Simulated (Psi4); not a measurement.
# C2H5BN (SMILES B[N]C=C): UHF/aug-cc-pVDZ

What is the vertical ionisation energy of C2H5BN at UHF/aug-cc-pVDZ? 

The calculation is run with Psi4 1.11.

## (1) The molecule

The species is C2H5BN (9 atoms), meant as a doublet with charge 0. As SMILES, `B[N]C=C`. The coordinates come from a PBE0-D4/def2-TZVP relaxation.

Bond lengths: B1–N2 1.342 Å, N2–C3 1.284 Å, C3–C4 1.392 Å, B1–H5 1.202 Å, B1–H6 1.202 Å, C3–H7 1.093 Å, C4–H8 1.082 Å, C4–H9 1.083 Å. Angles: B1–N2–C3 179.9°, N2–C3–C4 123.6°, N2–B1–H5 119.4°, N2–B1–H6 119.4°, N2–C3–H7 118.2°, C4–C3–H7 118.1°, C3–C4–H8 120.6°, C3–C4–H9 120.2°, H5–B1–H6 121.3°, H8–C4–H9 119.2°.

## (2) The energy at UHF/aug-cc-pVDZ

Contents of job.inp:

```
memory 1600 mb

molecule {
  0 2
  B     -0.864600     1.674800    -0.110400
  N     -0.486400     0.387700    -0.106200
  C     -0.126200    -0.844400    -0.102100
  C      1.161000    -1.270600     0.212300
  H     -1.300900     2.164000     0.896800
  H     -0.758900     2.316900    -1.120700
  H     -0.871400    -1.601800    -0.359600
  H      1.410600    -2.323300     0.200400
  H      1.925400    -0.549500     0.472300
  symmetry c1
}

set globals {
  basis aug-cc-pVDZ
  reference uhf
  puream true
  scf_type pk
  maxiter 100
}

energy("scf")
```

On the command line:

```bash
psi4 job.inp job.out -n 1
```

job.out:

```text
[...]
  Running in c1 symmetry.
[...]
  Nuclear repulsion =   97.116740913893381
[...]
  Multiplicity = 2
[...]
  Nalpha       = 15
  Nbeta        = 14
[...]
    Number of basis functions: 137
[...]
   @UHF iter   1:  -157.61388217610056   -9.98670e-01   3.17428e-03 ADIIS/DIIS
[...]
   @UHF iter  12:  -157.76901367771652   -3.35761e-07   8.31456e-07 DIIS
[...]
   @S^2 Observed:                9.544335634E-01
[...]
    Orbital Energies [Eh]
    ---------------------
    Alpha Occupied:
       1A    -15.591541     2A    -11.289994     3A    -11.265852
       4A     -7.594075     5A     -1.252216     6A     -1.031233
       7A     -0.852048     8A     -0.720638     9A     -0.652263
      10A     -0.600006    11A     -0.588422    12A     -0.565392
      13A     -0.461457    14A     -0.432350    15A     -0.377761
    Alpha Virtual:
      16A      0.034407    17A      0.044207    18A      0.050269
      19A      0.053145    20A      0.063681    21A      0.067723
      22A      0.083028    23A      0.108708    24A      0.114551
      25A      0.118208    26A      0.135962    27A      0.143320
[...]
  @UHF Final Energy:  -157.76901367771652
   => Energetics <=
    Nuclear Repulsion Energy =             97.1167409138933806
    One-Electron Energy =                -403.9415997911679597
    Two-Electron Energy =                 149.0558451995580356
    Total Energy =                       -157.7690136777165151
  UHF NO Occupations:
  HONO-2 :   13  A 1.9957419
  HONO-1 :   14  A 1.9051059
  HONO-0 :   15  A 1.0000000
  LUNO+0 :   16  A 0.0948941
  LUNO+1 :   17  A 0.0042581
[...]
 Multipole Moments:
 ------------------------------------------------------------------------------------
     Multipole            Electronic (a.u.)      Nuclear  (a.u.)        Total (a.u.)
 ------------------------------------------------------------------------------------
 L = 1.  Multiply by 2.5417464519 to convert [e a0] to [Debye]
 Dipole X            :         -1.0871148            1.4472987            0.3601839
 Dipole Y            :          0.6846643           -1.4884347           -0.8037705
 Dipole Z            :         -0.2419073            0.2782714            0.0363641
 Magnitude           :                                                    0.8815337
[...]
```

Run time: 9 s. Hardware: 1 thread of Intel Xeon Platinum 8488C (Sapphire Rapids), shared host; peak memory 0.87 GiB.

## (3) The singlet cation at the same level

Contents of c2h5bn.dat:

```
memory 1600 mb

molecule mol {
  1 1
  B     -0.864600     1.674800    -0.110400
  N     -0.486400     0.387700    -0.106200
  C     -0.126200    -0.844400    -0.102100
  C      1.161000    -1.270600     0.212300
  H     -1.300900     2.164000     0.896800
  H     -0.758900     2.316900    -1.120700
  H     -0.871400    -1.601800    -0.359600
  H      1.410600    -2.323300     0.200400
  H      1.925400    -0.549500     0.472300
  units angstrom
  symmetry c1
}

set reference rhf
set puream true
set scf_type pk

e = energy("hf/aug-cc-pVDZ")
print_variables()
```

On the command line:

```bash
psi4 -i c2h5bn.dat -o c2h5bn.out -n 1
```

c2h5bn.out:

```text
[...]
  Running in c1 symmetry.
[...]
  Nuclear repulsion =   97.116740913893381
[...]
  Multiplicity = 1
[...]
  Nalpha       = 14
  Nbeta        = 14
[...]
    Number of basis functions: 137
[...]
   @RHF iter   1:  -157.35523645697293   -7.40024e-01   2.17572e-03 DIIS/ADIIS
[...]
   @RHF iter   9:  -157.44953092061911   -2.78103e-08   2.53213e-07 DIIS
[...]
    Orbital Energies [Eh]
    ---------------------
    Doubly Occupied:
       1A    -15.870322     2A    -11.591164     3A    -11.530847
       4A     -7.812859     5A     -1.480852     6A     -1.271762
       7A     -1.100461     8A     -0.969059     9A     -0.917545
      10A     -0.835746    11A     -0.775218    12A     -0.758145
      13A     -0.672654    14A     -0.639960
[...]
  @RHF Final Energy:  -157.44953092061911
   => Energetics <=
    Nuclear Repulsion Energy =             97.1167409138933806
    One-Electron Energy =                -396.6794073452816747
    Two-Electron Energy =                 142.1131355107691547
    Total Energy =                       -157.4495309206191109
[...]
 Multipole Moments:
 ------------------------------------------------------------------------------------
     Multipole            Electronic (a.u.)      Nuclear  (a.u.)        Total (a.u.)
 ------------------------------------------------------------------------------------
 L = 1.  Multiply by 2.5417464519 to convert [e a0] to [Debye]
 Dipole X            :         -0.4134716            1.4472987            1.0338271
 Dipole Y            :          0.4355391           -1.4884347           -1.0528956
 Dipole Z            :         -0.0792699            0.2782714            0.1990014
 Magnitude           :                                                    1.4889557
[...]
```

Wall time 7.2 s (1 thread of Intel Xeon Platinum 8488C (Sapphire Rapids), shared host); peak memory 0.87 GiB.

## (4) Summary of results

At UHF/aug-cc-pVDZ:

| quantity | value |
| --- | --- |
| doublet C2H5BN: total energy | -157.76901 Eh |
| doublet C2H5BN: dipole moment | 2.24 D |
| doublet C2H5BN: HOMO energy (highest over α and β) | -10.28 eV |
| doublet C2H5BN: LUMO energy (lowest over α and β) | 0.94 eV |
| doublet C2H5BN: ⟨S²⟩ | 0.954 |
| singlet cation: total energy | -157.44953 Eh |
| singlet cation: HOMO energy | -17.41 eV |
| singlet cation: LUMO energy | -6.94 eV |
| singlet cation: HOMO–LUMO gap | 10.47 eV |
| vertical ionisation energy (to the singlet cation) | 8.694 eV |

**Reading.** Removing an electron at fixed nuclei costs 8.69 eV (200 kcal/mol). ⟨S²⟩ (doublet C2H5BN) is 0.95 where a pure doublet has 0.75: the reference is spin-contaminated.
